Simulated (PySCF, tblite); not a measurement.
# Al₂ClH₅MoO₈, a small molecule taken as a stand-in for a surface group (alumina dimer): infrared bands, NMR shifts, core binding energies and electronic excitations

What infrared bands, NMR shifts, core binding energies and electronic excitations should one expect for `[O]=[Mo](=[O])([Cl])[O][Al-]1([OH])[OH+][Al-]([OH])([OH])[OH+]1`?

Computed with tblite 0.8.0 and PySCF 2.14.0; each step states its level. No surroundings beyond the atoms listed, unless a continuum is named. Atoms count from 0, parts from 1.

## Step 1: The system as given

17 atoms, charge 0, multiplicity 1; geometry: distance geometry start.

## Step 2: Geometry optimisation with GFN2-xTB

Job settings and geometry (Å):

```
{"job": {"kind": "relax", "xc": "GFN2-xTB", "basis": "xTB"}, "charge": 0, "multiplicity": 1}
O     -0.319538    -3.663100    -0.703472
Al    -1.072477    -2.095364     0.006422
O     -2.810343    -2.273654     0.585655
O     -0.818007    -0.602330    -1.135165
Al     0.305929     0.200507     0.157553
O      2.051895     0.375472    -0.425981
O     -0.459177     1.753549     0.877220
Mo    -2.261904     1.964240     1.411733
O     -2.628781     0.876982     2.916351
O     -3.384323     1.468262    -0.011094
Cl    -2.622466     4.069289     1.933347
O      0.041398    -1.297120     1.279801
H     -0.679988    -4.560821    -0.650594
H     -3.269369    -1.739423     1.271245
H     -1.631735    -0.104652    -1.290650
H      2.844426     0.421811     0.151111
H      0.873937    -1.778389     1.475940
```

Level: GFN2-xTB geometry optimisation, gas phase.

On the command line:

```sh
> OMP_NUM_THREADS=1 python cluster_run.py task.json out
```

One launch serves the whole session: the jobs run in the order shown.

Output:

```text
step      E/eV     max force
  0   -1204.68985    4.788
  1   -1206.13892    3.870
  2   -1207.34524    4.755
  3   -1207.64205    1.230
  4   -1207.86603    1.006
  5   -1208.05152    1.395
  6   -1208.12181    0.852
  7   -1208.17957    0.462
  8   -1208.20133    0.451
  9   -1208.27044    0.877
 10   -1208.31248    0.619
 11   -1208.33599    0.287
 12   -1208.35046    0.345
 13   -1208.36745    0.336
 14   -1208.38629    0.443
 15   -1208.40823    0.425
 16   -1208.43617    0.511
 17   -1208.46258    0.540
 18   -1208.49547    0.523
 19   -1208.52139    0.617
 20   -1208.53895    0.495
 21   -1208.55009    0.344
 22   -1208.56081    0.260
 23   -1208.57498    0.248
 24   -1208.58815    0.302
 25   -1208.59966    0.325
 26   -1208.60904    0.355
 27   -1208.61540    0.335
 28   -1208.62105    0.198
 29   -1208.62866    0.229
 30   -1208.63689    0.231
 31   -1208.64738    0.259
 32   -1208.65690    0.286
 33   -1208.66488    0.269
 34   -1208.66941    0.177
 35   -1208.67215    0.130
 36   -1208.67464    0.141
 37   -1208.67703    0.137
 38   -1208.67913    0.134
 39   -1208.68093    0.103
 40   -1208.68243    0.106
 41   -1208.68360    0.122
 42   -1208.68473    0.097
 43   -1208.68578    0.069
 44   -1208.68652    0.068
 45   -1208.68718    0.096
 46   -1208.68804    0.101
 47   -1208.68918    0.079
 48   -1208.69032    0.082
 49   -1208.69116    0.065
 50   -1208.69185    0.091
 51   -1208.69270    0.097
 52   -1208.69388    0.089
 53   -1208.69513    0.094
 54   -1208.69612    0.075
 55   -1208.69682    0.065
 56   -1208.69743    0.054
 57   -1208.69801    0.059
 58   -1208.69858    0.066
 59   -1208.69918    0.078
 60   -1208.69991    0.080
 61   -1208.70064    0.062
 62   -1208.70118    0.090
 63   -1208.70161    0.045
 64   -1208.70197    0.050
 65   -1208.70233    0.049
 66   -1208.70284    0.051
 67   -1208.70330    0.058
 68   -1208.70364    0.046
 69   -1208.70389    0.049
 70   -1208.70425    0.061
 71   -1208.70483    0.070
 72   -1208.70570    0.078
 73   -1208.70642    0.091
 74   -1208.70685    0.084
 75   -1208.70705    0.036
 76   -1208.70720    0.037
 77   -1208.70739    0.033
 78   -1208.70774    0.038
 79   -1208.70799    0.037
 80   -1208.70819    0.034
 81   -1208.70839    0.040
 82   -1208.70870    0.055
 83   -1208.70909    0.065
 84   -1208.70945    0.059
 85   -1208.70971    0.046
 86   -1208.70990    0.043
 87   -1208.71011    0.047
 88   -1208.71034    0.046
 89   -1208.71058    0.084
 90   -1208.71084    0.050
 91   -1208.71119    0.043
 92   -1208.71146    0.045
 93   -1208.71190    0.056
 94   -1208.71233    0.065
 95   -1208.71279    0.062
 96   -1208.71327    0.076
 97   -1208.71375    0.066
 98   -1208.71422    0.045
 99   -1208.71469    0.059
100   -1208.71518    0.090
101   -1208.71569    0.107
102   -1208.71625    0.091
103   -1208.71702    0.100
104   -1208.71800    0.112
105   -1208.71889    0.077
106   -1208.71947    0.110
107   -1208.72002    0.078
108   -1208.72049    0.086
109   -1208.72104    0.067
110   -1208.72138    0.046
111   -1208.72174    0.041
112   -1208.72203    0.043
113   -1208.72230    0.044
114   -1208.72263    0.044
115   -1208.72296    0.050
116   -1208.72320    0.050
117   -1208.72341    0.044
118   -1208.72363    0.042
119   -1208.72382    0.045
120   -1208.72396    0.031
121   -1208.72409    0.025
122   -1208.72418    0.021
123   -1208.72426    0.023
124   -1208.72432    0.023
125   -1208.72436    0.018
126   -1208.72439    0.012
127   -1208.72442    0.011
128   -1208.72444    0.011
129   -1208.72446    0.013
130   -1208.72449    0.013
131   -1208.72451    0.015
132   -1208.72454    0.013
133   -1208.72458    0.017
134   -1208.72463    0.019
135   -1208.72470    0.024
136   -1208.72477    0.027
137   -1208.72482    0.021
138   -1208.72485    0.016
139   -1208.72488    0.017
140   -1208.72491    0.013
141   -1208.72493    0.009
142   -1208.72494    0.010
143   -1208.72496    0.014
144   -1208.72497    0.015
145   -1208.72501    0.018
146   -1208.72506    0.108
147   -1208.72522    0.065
148   -1208.72251    0.593
149   -1208.72551    0.061
150   -1208.72578    0.042
151   -1208.65970    2.359
152   -1208.72585    0.078
153   -1208.72537    0.154
154   -1208.72618    0.055
155   -1208.72646    0.063
156   -1208.71659    0.697
157   -1208.72711    0.104
158   -1208.72780    0.082
159   -1208.69530    0.997
160   -1208.72616    0.173
161   -1208.72409    0.189
162   -1208.72766    0.676
163   -1208.72711    0.114
164   -1208.72909    0.065
165   -1208.72281    0.316
166   -1208.73137    0.475
167   -1208.73105    0.055
168   -1208.73313    0.181
169   -1208.73071    0.744
170   -1208.73467    0.230
171   -1208.73561    0.224
172   -1208.73655    0.715
173   -1208.74135    0.101
174   -1208.74292    0.102
175   -1208.74345    0.387
176   -1208.74549    0.085
177   -1208.74623    0.081
178   -1208.74841    0.094
179   -1208.74963    0.124
180   -1208.75126    0.217
181   -1208.75256    0.210
182   -1208.75386    0.181
183   -1208.75465    0.109
184   -1208.75534    0.069
185   -1208.75599    0.127
186   -1208.75680    0.142
187   -1208.75751    0.135
188   -1208.75830    0.087
189   -1208.75881    0.061
190   -1208.75912    0.066
191   -1208.75932    0.070
192   -1208.75956    0.050
193   -1208.75981    0.026
194   -1208.75997    0.030
195   -1208.76009    0.039
196   -1208.76033    0.058
197   -1208.76056    0.056
198   -1208.76076    0.039
199   -1208.76093    0.032
200   -1208.76107    0.029
201   -1208.76107    0.029
202   -1208.76230    0.067
203   -1208.76234    0.027
204   -1208.76237    0.002
```

Along the way:

| step | energy from step 0 (eV) | largest force (eV/Å) |
| --- | --- | --- |
| 0 | 0.0000 | 4.7879 |
| 8 | -3.5115 | 0.4514 |
| 16 | -3.7463 | 0.5109 |
| 24 | -3.8983 | 0.3026 |
| 32 | -3.9670 | 0.2864 |
| 40 | -3.9926 | 0.1059 |
| 48 | -4.0005 | 0.0821 |
| 56 | -4.0076 | 0.0541 |
| 64 | -4.0121 | 0.0501 |
| 72 | -4.0159 | 0.0779 |
| 80 | -4.0183 | 0.0345 |
| 88 | -4.0205 | 0.0458 |
| 96 | -4.0234 | 0.0768 |
| 104 | -4.0282 | 0.1120 |
| 112 | -4.0322 | 0.0421 |
| 120 | -4.0341 | 0.0311 |
| 128 | -4.0346 | 0.0117 |
| 136 | -4.0349 | 0.0274 |
| 144 | -4.0351 | 0.0150 |
| 152 | -4.0360 | 0.0784 |
| 160 | -4.0363 | 0.1729 |
| 168 | -4.0433 | 0.1817 |
| 176 | -4.0556 | 0.0850 |
| 184 | -4.0655 | 0.0680 |
| 192 | -4.0697 | 0.0498 |
| 200 | -4.0712 | 0.0291 |
| 204 | -4.0725 | 0.0017 |

Close pairs (by a distance rule), those that changed most:

| bond | before (Å) | after (Å) | change (Å) |
| --- | --- | --- | --- |
| Mo7–O8 | 1.892 | 1.636 | -0.257 |
| O0–Al1 | 1.878 | 1.632 | -0.247 |
| Mo7–O9 | 1.879 | 1.648 | -0.231 |
| Al4–O5 | 1.849 | 1.626 | -0.223 |
| Al1–O2 | 1.841 | 1.666 | -0.174 |
| Al4–O6 | 1.875 | 1.712 | -0.163 |
| O6–Mo7 | 1.892 | 1.753 | -0.139 |
| Al4–O11 | 1.890 | 1.813 | -0.077 |

## Step 3: Harmonic vibrations: GFN2-xTB

Job settings and geometry (Å):

```
{"job": {"kind": "ir", "xc": "GFN2-xTB", "basis": "xTB"}, "charge": 0, "multiplicity": 1}
O     -0.176279    -3.102648    -0.949327
Al    -0.208448    -1.627918    -0.252203
O     -1.431802    -1.037640     0.713016
O      0.218501    -0.186173    -1.305045
Al     1.327377     0.519725    -0.045984
O      2.706498     1.194014    -0.581828
O      0.365153     1.432068     1.037345
Mo    -1.331123     1.780202     0.764326
O     -2.461526     1.366654     1.871762
O     -1.778359     1.561759    -0.806838
Cl    -1.366570     3.960315     0.948003
O      1.355201    -1.163541     0.626426
H      0.111938    -3.725243    -1.595179
H     -2.262609    -1.162332     1.156512
H     -0.444615     0.311490    -1.798681
H      3.469987     1.509293    -1.033918
H      1.906676    -1.630025     1.251613
```

Level: GFN2-xTB harmonic vibrations, gas phase.

Output:

```text
mode    cm-1     km/mol
  1      45.3      1.13
  2      52.6      1.64
  3      67.7     23.12
  4      81.7     23.02
  5      91.7     20.13
  6     108.2     11.96
  7     113.0     24.79
  8     123.0     11.82
  9     171.9     47.33
 10     175.3     24.25
 11     190.7     12.60
 12     198.0     51.71
 13     204.0     25.45
 14     212.8     12.49
 15     226.2    123.40
 16     253.4     76.61
 17     257.0     16.28
 18     263.5     77.23
 19     283.3     20.16
 20     299.4     74.14
 21     320.5    112.57
 22     324.9    130.95
 23     340.2     18.15
 24     368.7     59.65
 25     411.9     58.04
 26     429.2     19.39
 27     438.2    305.63
 28     450.4     11.23
 29     487.6    121.35
 30     529.3     72.66
 31     544.0    237.66
 32     587.6     16.28
 33     720.7    180.73
 34     740.3    119.90
 35     783.5    240.33
 36     803.5    289.72
 37     878.1     67.61
 38     948.7    238.14
 39     955.3    100.28
 40     970.5    281.24
 41    3420.1    106.57
 42    3617.0     71.65
 43    3709.8     72.35
 44    3833.8     47.03
 45    3842.9     53.95
```

The strongest bands and the atoms that carry them:

| cm⁻¹ | km/mol | atoms |
| --- | --- | --- |
| 438 | 305.6 | O3 34 %, H14 24 % |
| 544 | 237.7 | O11 36 %, Al4 23 %, Al1 15 %, O3 11 % |
| 784 | 240.3 | O6 29 %, O2 26 %, Al1 17 % |
| 804 | 289.7 | H14 83 % |
| 949 | 238.1 | O5 34 %, Al4 32 %, Al1 13 %, O0 10 % |
| 970 | 281.2 | Al1 36 %, O0 26 %, Al4 14 %, O5 13 % |

## Step 4: NMR shieldings: PBE0/def2-SVP+pcSseg-1

Settings changed since step 3:

```diff
@@ -1,2 +1,2 @@
-{"job": {"kind": "ir", "xc": "GFN2-xTB", "basis": "xTB"}, "charge": 0, "multiplicity": 1}
+{"job": {"kind": "nmr", "xc": "PBE0", "basis": {"default": "pcSseg-1", "Mo": "def2-SVP"}}, "charge": 0, "multiplicity": 1}
 O     -0.176279    -3.102648    -0.949327
```

Level: GIAO PBE0/pcSseg-1 Mo:def2-SVP NMR shielding, scalar relativity only through core potentials, gas phase.

Output:

```text
coarse grid: 80992 points
cycle   1  E = -1616.7027167175  dE = -5.696e+00  |g| = 2.181e+00  |ddm| = 4.851e+00
cycle   2  E = -1612.9762217648  dE =  3.726e+00  |g| = 4.841e+00  |ddm| = 4.199e+00
cycle   3  E = -1617.1375130076  dE = -4.161e+00  |g| = 1.373e+00  |ddm| = 3.583e+00
cycle   4  E = -1617.5155687842  dE = -3.781e-01  |g| = 2.959e-01  |ddm| = 1.091e+00
cycle   5  E = -1617.5229626385  dE = -7.394e-03  |g| = 2.047e-01  |ddm| = 3.079e-01
cycle   6  E = -1617.5303823772  dE = -7.420e-03  |g| = 6.672e-02  |ddm| = 1.637e-01
cycle   7  E = -1617.5311845098  dE = -8.021e-04  |g| = 1.987e-02  |ddm| = 4.716e-02
cycle   8  E = -1617.5312200847  dE = -3.557e-05  |g| = 1.454e-02  |ddm| = 1.648e-02
cycle   9  E = -1617.5312585635  dE = -3.848e-05  |g| = 3.114e-03  |ddm| = 8.834e-03
cycle  10  E = -1617.5312601035  dE = -1.540e-06  |g| = 1.043e-03  |ddm| = 2.182e-03
final grid: 166456 points
cycle  11  E = -1617.5312427495  dE =  4.208e-07  |g| = 2.117e-03  |ddm| = 3.022e-03
cycle  12  E = -1617.5312382611  dE =  4.488e-06  |g| = 5.317e-03  |ddm| = 4.596e-03
cycle  13  E = -1617.5312434178  dE = -5.157e-06  |g| = 9.876e-04  |ddm| = 3.480e-03
cycle  14  E = -1617.5312435926  dE = -1.748e-07  |g| = 1.132e-04  |ddm| = 5.839e-04
cycle  15  E = -1617.5312435949  dE = -2.230e-09  |g| = 2.184e-05  |ddm| = 7.713e-05
cycle  16  E = -1617.5312435949  dE = -7.958e-11  |g| = 8.890e-06  |ddm| = 2.007e-05
converged SCF energy = -1617.5312435949

GIAO shielding tensors (ppm)
atom      isotropic    diamagn.    paramagn.     s11        s22        s33       span
  0 O      336.559     387.102     -50.542    310.483    316.691    382.505     72.022
  1 Al     523.441     794.864    -271.424    469.966    503.130    597.226    127.261
  2 O      306.358     390.092     -83.734    259.389    315.876    343.809     84.420
  3 O      276.099     395.477    -119.378    253.064    267.218    308.016     54.952
  4 Al     526.062     795.067    -269.005    488.012    507.219    582.954     94.942
  5 O      338.457     385.675     -47.218    311.887    321.343    382.140     70.253
  6 O      -80.032     403.120    -483.151   -361.679    -24.184    145.768    507.448
  7 Mo         nan         nan         nan        nan        nan        nan        nan
  8 O     -627.417     402.589   -1030.006  -1192.106   -437.302   -252.844    939.262
  9 O     -565.866     403.167    -969.033  -1171.366   -360.351   -165.880   1005.485
 10 Cl     696.214    1147.516    -451.302    450.272    747.311    891.059    440.786
 11 O      304.886     394.570     -89.684    275.986    300.937    337.736     61.750
 12 H       29.814      31.423      -1.608     20.896     21.520     47.027     26.131
 13 H       30.133      32.404      -2.271     22.125     22.661     45.614     23.489
 14 H       27.298      32.911      -5.613     18.621     21.129     42.144     23.522
 15 H       29.271      31.304      -2.034     20.463     20.562     46.787     26.324
 16 H       29.290      31.423      -2.133     20.514     22.065     45.291     24.777
```

It took 1.8 min on 1 thread of Intel Xeon Platinum 8559C, shared host; peak memory 1.3 GiB.

Shifts follow as δ = σ(reference) − σ, with reference shieldings (ppm) from runs at the same level and on the same kind of geometry: ¹H TMS 31.72, ¹⁷O H2O 336.1, ²⁷Al AlH4- 490.0, ³⁵Cl HCl 950. The references are single molecules in the gas phase, so shifts against H2O, NH3, PH3, H3PO4 or CFCl3 are not on the usual liquid scales and can be off by tens of ppm. Shifts against hydride references such as AlH4− lie on their own scale.

| atoms | environment | σ (ppm) | δ (ppm) |
| --- | --- | --- | --- |
| H14 | hydrogen on an oxygen bonded to 2 Al | 27.30 | 4.42 |
| H15 | hydrogen on an oxygen bonded to Al | 29.27 | 2.45 |
| H16 | hydrogen on an oxygen bonded to 2 Al | 29.29 | 2.43 |
| H12 | hydrogen on an oxygen bonded to Al | 29.81 | 1.90 |
| H13 | hydrogen on an oxygen bonded to Al | 30.13 | 1.58 |
| O8 | oxygen bonded to Mo | -627.4 | 963.5 |
| O9 | oxygen bonded to Mo | -565.9 | 901.9 |
| O6 | oxygen bonded to Al, Mo | -80.0 | 416.1 |
| O3 | oxygen bonded to 2 Al, H | 276.1 | 60.0 |
| O11 | oxygen bonded to 2 Al, H | 304.9 | 31.2 |
| O2 | oxygen bonded to Al, H | 306.4 | 29.7 |
| O0 | oxygen bonded to Al, H | 336.6 | -0.5 |
| O5 | oxygen bonded to Al, H | 338.5 | -2.4 |
| Al1 |  | 523.4 | -33.5 |
| Al4 |  | 526.1 | -36.1 |
| Cl10 | chlorine bonded to Mo | 696 | 254 |

Atoms past Kr carry core potentials, so their printed shieldings have no meaning and are left out of the table.

Charges from the same density, by scheme (e):

| atoms | Mulliken | ESP fit |
| --- | --- | --- |
| O0 | -0.64 | -1.00 |
| Al1 | 1.33 | 1.43 |
| O2 | -0.67 | -0.90 |
| O3 | -0.70 | -0.92 |
| Al4 | 1.38 | 1.45 |
| O5 | -0.62 | -1.05 |
| O6 | -0.77 | -0.62 |
| Mo7 | 1.25 | 1.11 |
| O8 | -0.47 | -0.42 |
| O9 | -0.52 | -0.51 |
| Cl10 | -0.18 | -0.20 |
| O11 | -0.70 | -0.91 |

Mayer bond orders: O0–Al1 1.00, Al1–O2 0.81, Al1–O3 0.49, O3–Al4 0.50, Al4–O5 1.02, Al4–O6 0.65, O6–Mo7 1.09, Mo7–O8 1.93, Mo7–O9 1.88, Mo7–Cl10 1.14, Al4–O11 0.49, O11–Al1 0.45.

With diffuse functions Mulliken charges and Mayer bond orders lose their meaning; the other schemes are steadier.

Ring of atoms Al1, O3, Al4, O11: NICS(0) -9.7, NICS(1) -3.8, NICS(1)zz -1.8 ppm (means of both faces).

## Step 5: Core-electron binding energies: SCAN, X2C

Settings changed since step 4:

```diff
@@ -1,2 +1,2 @@
-{"job": {"kind": "nmr", "xc": "PBE0", "basis": {"default": "pcSseg-1", "Mo": "def2-SVP"}}, "charge": 0, "multiplicity": 1}
+{"job": {"kind": "xps", "holes": 2}, "charge": 0, "multiplicity": 1}
 O     -0.176279    -3.102648    -0.949327
```

Level: delta-SCF UKS SCAN, pcX-2 on the ionised atom, pcseg-1 elsewhere, spin-free X2C.

Output:

```text
ground state, core basis on atom 3 (O), 275 functions
  cycle   1  E = -5598.92279807  |g| = 3.24e+00
  cycle   2  E = -5577.21118173  |g| = 1.03e+01
  cycle   3  E = -5599.42238268  |g| = 3.05e+00
  cycle   4  E = -5599.82050102  |g| = 2.62e+00
  cycle   5  E = -5600.98789246  |g| = 9.02e-01
  cycle   6  E = -5601.08153448  |g| = 5.96e-01
  cycle   7  E = -5601.12123903  |g| = 3.97e-01
  cycle   8  E = -5601.15105326  |g| = 6.73e-02
  cycle   9  E = -5601.15196362  |g| = 2.90e-02
  cycle  10  E = -5601.15211880  |g| = 1.17e-02
  cycle  11  E = -5601.15214408  |g| = 1.88e-03
  cycle  12  E = -5601.15214241  |g| = 5.85e-04
  cycle  13  E = -5601.15214234  |g| = 2.88e-04
  E(ground) = -5601.17370735 Eh
hole in O 1s of atom 3
  cycle   1  E = -5580.50708283  |g| = 2.22e+00
  cycle   2  E = -5578.01125169  |g| = 2.65e+00
  cycle   3  E = -5579.98869479  |g| = 1.72e+00
  cycle   4  E = -5580.81426421  |g| = 1.09e+00
  cycle   5  E = -5581.23263675  |g| = 4.23e-01
  cycle   6  E = -5581.27324546  |g| = 2.84e-01
  cycle   7  E = -5581.31602690  |g| = 9.36e-02
  cycle   8  E = -5581.31595929  |g| = 9.76e-02
  cycle   9  E = -5581.31934672  |g| = 2.23e-02
  cycle  10  E = -5581.31946423  |g| = 1.47e-02
  cycle  11  E = -5581.31954640  |g| = 1.59e-03
  cycle  12  E = -5581.31954772  |g| = 8.67e-04
  cycle  13  E = -5581.31954883  |g| = 3.47e-04
  E(ion) = -5581.34202053 Eh   <S^2> = 0.7609   hole on atom = 1.000   binding energy = 539.648 eV
ground state, core basis on atom 4 (Al), 286 functions
  cycle   1  E = -5601.20593244  |g| = 2.62e-01
  cycle   2  E = -5601.20262968  |g| = 1.76e-01
  cycle   3  E = -5601.20380829  |g| = 1.50e-01
  cycle   4  E = -5601.20629362  |g| = 9.64e-02
  cycle   5  E = -5601.20799037  |g| = 2.41e-02
  cycle   6  E = -5601.20807124  |g| = 1.01e-02
  cycle   7  E = -5601.20809120  |g| = 1.03e-03
  cycle   8  E = -5601.20809681  |g| = 5.86e-04
  cycle   9  E = -5601.20809340  |g| = 5.47e-04
  cycle  10  E = -5601.20809686  |g| = 1.42e-04
  E(ground) = -5601.19729732 Eh
hole in Al 2p of atom 4
  cycle   1  E = -5597.94187055  |g| = 1.10e+00
  cycle   2  E = -5597.88655761  |g| = 9.93e-01
  cycle   3  E = -5598.00943328  |g| = 7.10e-01
  cycle   4  E = -5598.17309313  |g| = 3.35e-01
  cycle   5  E = -5598.21145127  |g| = 7.23e-02
  cycle   6  E = -5598.21222097  |g| = 5.78e-02
  cycle   7  E = -5598.21324005  |g| = 3.12e-02
  cycle   8  E = -5598.21355468  |g| = 1.46e-02
  cycle   9  E = -5598.21363319  |g| = 4.59e-03
  cycle  10  E = -5598.21363788  |g| = 1.08e-03
  cycle  11  E = -5598.21364216  |g| = 2.52e-04
  E(ion) = -5598.20853813 Eh   <S^2> = 0.7512   hole on atom = 1.004   binding energy = 81.328 eV
  2p3/2 = 81.264 eV   2p1/2 = 81.702 eV
```

It took 60 s on 1 thread of Intel Xeon Platinum 8559C, shared host; peak memory 0.99 GiB.

Atoms past Kr, which the light-atom basis doesn't hold, take an all-electron relativistic set.

Binding energies by hole, beside the orbital energy of the ground state; the difference holds orbital relaxation and, for a density functional, its self-interaction error:

| hole | stands for | environment | ΔSCF (eV; 2p as the shell's mean) | −ε (eV) | ⟨S²⟩ |
| --- | --- | --- | --- | --- | --- |
| O1s on O3 | O3 | oxygen bonded to 2 Al, H | 539.65 | 517.8 | 0.761 |
| Al2p on Al4 | Al4 |  | 81.41 | 71.3 | 0.751 |

With the spin-orbit splitting: Al4 2p3/2 81.26, 2p1/2 81.70 eV. The table gives each 2p level as the mean over the whole 2p shell (two parts 2p3/2, one part 2p1/2), which differs a little from the single hole in the log.

[end of part 1 of 2]
